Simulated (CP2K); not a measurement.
**SiTe in CP2K: the effect of functional**

Crystal: SiTe.

```
Si Te
1.0
     3.76795    0.00000    0.00000
     0.00000    3.76795    0.00000
     0.00000    0.00000    3.76795
Si Te
1 1
Direct
  0.00000 0.00000 0.00000
  0.50000 0.50000 0.50000
```

The cell was built by a generator and needn't be a form met in nature.

Alike in all runs:

```yaml
Program: CP2K 2026.2
Task: band structure
Potentials_or_basis: POTENTIAL_UZH Si GTH-PBE-q4, Te GTH-PBE-q6; TZVP-MOLOPT-PBE-GTH basis
Density_cutoff: 9184 eV
k_mesh: 7 × 7 × 7
Occupations: fermi-dirac, width 0.05 eV
Spin: no spin polarisation
```

```csv
functional,pressure (GPa)
LDA,-8.3
PBEsol,-8.4
PW91,-6.2
optB88-vdW,-4.0
vdW-DF2,?
r2SCAN,-6.1
```

Question: What does the run with functional vdW-DF2 give?

Answer: Pressure 1.7 GPa.

Caveats: the potentials were made for another functional, which shifts forces and pressure; the basis of atomic orbitals isn't converged, which shifts pressures, moduli and gaps.

Runs at the PBE level aren't shown here.

Cost: 6 timed runs behind this (inputs of 2 atoms) took 9.1 to 25 s of wall time each (median 12 s), on one thread of Arm Neoverse V1. Among them: LDA band structure, 9.1 s; r2SCAN band structure, 25 s. Each time covers all that its run computed. The hosts were shared, so the times are rough.
